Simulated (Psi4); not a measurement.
# revPBE/def2-SVP run of [CSO3F3]− (trifluoromethanesulfonate)

Aim: the vertical ionisation energy of [CSO3F3]− (trifluoromethanesulfonate) at revPBE/def2-SVP, from 2 runs. 

Program for the calculation: Psi4 1.11.

3 further runs of the same task are left out: 3 that didn't finish.

## Step 1: The system as given

[CSO3F3]− has 8 atoms, charge -1, and is taken as a singlet. SMILES: `[O-]S(=O)(=O)C(F)(F)F`. The coordinates come from a PBE0-D4/def2-TZVPD relaxation.

Bond lengths: O1–S2 1.447 Å, S2–O3 1.447 Å, S2–O4 1.447 Å, S2–C5 1.853 Å, C5–F6 1.341 Å, C5–F7 1.341 Å, C5–F8 1.341 Å. Some angles: O1–S2–O3 115.5°, O1–S2–O4 115.5°, O1–S2–C5 102.4°, O3–S2–O4 115.5°, O3–S2–C5 102.4°, O4–S2–C5 102.4°, S2–C5–F6 111.9°, S2–C5–F7 111.9°, S2–C5–F8 111.9°, F6–C5–F7 106.9°.

## Step 2: A single-point energy at revPBE/def2-SVP

Contents of cf3o3s.xyz:

```xyz
8
CF3O3S
O     -0.452120    -1.793850     0.534600
S      0.514500    -0.855220     0.007850
O      1.622110    -0.542800     0.884460
O      0.853150    -1.026290    -1.388190
C     -0.440870     0.732840    -0.006730
F     -0.854330     1.079580     1.221330
F      0.292430     1.753940    -0.474640
F     -1.534870     0.651830    -0.778680
```

Contents of run.py:

```python
import numpy as np
from ase.calculators.psi4 import Psi4
from ase.io import read

atoms = read('cf3o3s.xyz')
calc = Psi4(atoms=atoms, method='revpbe', basis='def2-SVP', memory='2200MB', num_threads=1, charge=-1, multiplicity=1, label='calc')
calc.psi4.set_options({'puream': True, 'e_convergence': 1e-09, 'd_convergence': 1e-08, 'scf_type': 'pk', 'dft_radial_points': 99, 'dft_spherical_points': 590})
atoms.calc = calc

print(f'energy: {atoms.get_potential_energy():.6f} eV')
```

Run with:

```
$ python run.py
```

calc.dat:

```text
[...]
  Running in c1 symmetry.
[...]
  Nuclear repulsion =  555.370021778111777
[...]
  Multiplicity = 1
[...]
  Nalpha       = 37
  Nbeta        = 37
[...]
    Number of basis functions: 116
[...]
   @RKS iter   1:  -960.21352852407426    7.85367e-01   9.97488e-03 DIIS/ADIIS
[...]
   @RKS iter  12:  -960.69073761476818   -2.80806e-11   4.15534e-09 DIIS
[...]
    Orbital Energies [Eh]
    ---------------------
    Doubly Occupied:
       1A    -88.049547     2A    -24.139323     3A    -24.139232
       4A    -24.139231     5A    -18.541041     6A    -18.540957
       7A    -18.540957     8A     -9.951022     9A     -7.650816
      10A     -5.671397    11A     -5.671149    12A     -5.671149
      13A     -1.030953    14A     -0.939784    15A     -0.939783
      16A     -0.836621    17A     -0.694964    18A     -0.694961
      19A     -0.472218    20A     -0.388966    21A     -0.362210
      22A     -0.362209    23A     -0.274468    24A     -0.239161
      25A     -0.239160    26A     -0.213656    27A     -0.206715
      28A     -0.206713    29A     -0.191882    30A     -0.191882
      31A     -0.178573    32A     -0.092405    33A     -0.092404
      34A     -0.063458    35A     -0.063457    36A     -0.054799
[...]
  @RKS Final Energy:  -960.69073761476818
   => Energetics <=
    Nuclear Repulsion Energy =            555.3700217781117772
    One-Electron Energy =               -2449.1857635573887819
    Two-Electron Energy =                1021.6448693725048997
    DFT Exchange-Correlation Energy =     -88.5198652079960482
    Empirical Dispersion Energy =           0.0000000000000000
    VV10 Nonlocal Energy =                  0.0000000000000000
    Total Energy =                       -960.6907376147681816
[...]
 Multipole Moments:
 ------------------------------------------------------------------------------------
     Multipole            Electronic (a.u.)      Nuclear  (a.u.)        Total (a.u.)
 ------------------------------------------------------------------------------------
 L = 1.  Multiply by 2.5417464519 to convert [e a0] to [Debye]
 Dipole X            :         -2.8899212            2.0702788           -0.8196425
 Dipole Y            :          4.8037277           -3.4413043            1.3624234
 Dipole Z            :         -0.0440815            0.0315862           -0.0124953
 Magnitude           :                                                    1.5900212
[...]
```

On the terminal:

```text
energy: -26141.726511 eV
```

It took 41 s on 1 thread of AMD EPYC 7R43 (Zen 3), shared host; peak memory 0.75 GiB.

## Step 3: Doublet neutral CSO3F3 at the same level

cf3o3s.xyz is that of step 2.

Contents of run.py:

```python
import numpy as np
from ase.calculators.psi4 import Psi4
from ase.io import read

mol = read('cf3o3s.xyz')
calc = Psi4(atoms=mol, method='revpbe', basis='def2-SVP', memory='2200MB', num_threads=1, charge=0, multiplicity=2, label='cf3o3s', reference='uks')
calc.psi4.set_options({'puream': True, 'e_convergence': 1e-09, 'd_convergence': 1e-08, 'scf_type': 'pk', 'dft_radial_points': 99, 'dft_spherical_points': 590, 'maxiter': 100})
mol.calc = calc

print(f'energy: {mol.get_potential_energy():.6f} eV')
```

Run with:

```
$ python run.py
```

cf3o3s.dat:

```text
[...]
  Running in c1 symmetry.
[...]
  Nuclear repulsion =  555.370021778111777
[...]
  Multiplicity = 2
[...]
  Nalpha       = 37
  Nbeta        = 36
[...]
    Number of basis functions: 116
[...]
   @UKS iter   1:  -960.07210994147238    9.26786e-01   9.27179e-03 ADIIS/DIIS
[...]
   @UKS iter  15:  -960.53810394768470   -1.13687e-12   4.26346e-09 DIIS
[...]
   @S^2 Observed:                7.544634207E-01
[...]
    Orbital Energies [Eh]
    ---------------------
    Alpha Occupied:
       1A    -88.326356     2A    -24.331963     3A    -24.331873
       4A    -24.331872     5A    -18.861877     6A    -18.861790
       7A    -18.861789     8A    -10.169084     9A     -7.931267
      10A     -5.952091    11A     -5.952091    12A     -5.949750
      13A     -1.225494    14A     -1.138589    15A     -1.132043
      16A     -1.132041    17A     -1.005402    18A     -1.005400
      19A     -0.694485    20A     -0.607355    21A     -0.554215
      22A     -0.554214    23A     -0.551414    24A     -0.495928
      25A     -0.495927    26A     -0.444892    27A     -0.425954
      28A     -0.425954    29A     -0.401838    30A     -0.401838
      31A     -0.392401    32A     -0.392400    33A     -0.365904
      34A     -0.353030    35A     -0.353029    36A     -0.338592
[...]
  @UKS Final Energy:  -960.53810394768470
   => Energetics <=
    Nuclear Repulsion Energy =            555.3700217781117772
    One-Electron Energy =               -2431.0722108671520800
    Two-Electron Energy =                1003.2469421140832537
    DFT Exchange-Correlation Energy =     -88.0828569727276829
    Empirical Dispersion Energy =           0.0000000000000000
    VV10 Nonlocal Energy =                  0.0000000000000000
    Total Energy =                       -960.5381039476847036
[...]
 Multipole Moments:
 ------------------------------------------------------------------------------------
     Multipole            Electronic (a.u.)      Nuclear  (a.u.)        Total (a.u.)
 ------------------------------------------------------------------------------------
 L = 1.  Multiply by 2.5417464519 to convert [e a0] to [Debye]
 Dipole X            :         -2.0538569            2.0702788            0.0164219
 Dipole Y            :          3.4139999           -3.4413043           -0.0273044
 Dipole Z            :         -0.0313410            0.0315862            0.0002452
 Magnitude           :                                                    0.0318633
[...]
```

The script printed:

```text
energy: -26137.573138 eV
```

It took 72 s on 1 thread of AMD EPYC 7R43 (Zen 3), shared host; peak memory 0.76 GiB.

## Step 4: What came out

At revPBE/def2-SVP:

| quantity | value |
| --- | --- |
| singlet [CSO3F3]−: total energy | -960.69074 Eh |
| singlet [CSO3F3]−: HOMO energy | -0.33 eV |
| singlet [CSO3F3]−: LUMO energy | 7.16 eV |
| singlet [CSO3F3]−: HOMO–LUMO gap (to an unbound level, set by the basis) | 7.49 eV |
| doublet neutral CSO3F3: total energy | -960.53810 Eh |
| doublet neutral CSO3F3: dipole moment | 0.08 D |
| doublet neutral CSO3F3: HOMO energy (highest over α and β) | -8.44 eV |
| doublet neutral CSO3F3: LUMO energy (lowest over α and β) | -7.95 eV |
| doublet neutral CSO3F3: ⟨S²⟩ | 0.754 |
| vertical detachment energy (to the doublet neutral) | 4.153 eV |

Removing an electron at fixed nuclei costs 4.15 eV (401 kJ/mol). −ε(HOMO) before ionisation, 0.33 eV, is 3.82 eV below this ionisation energy.
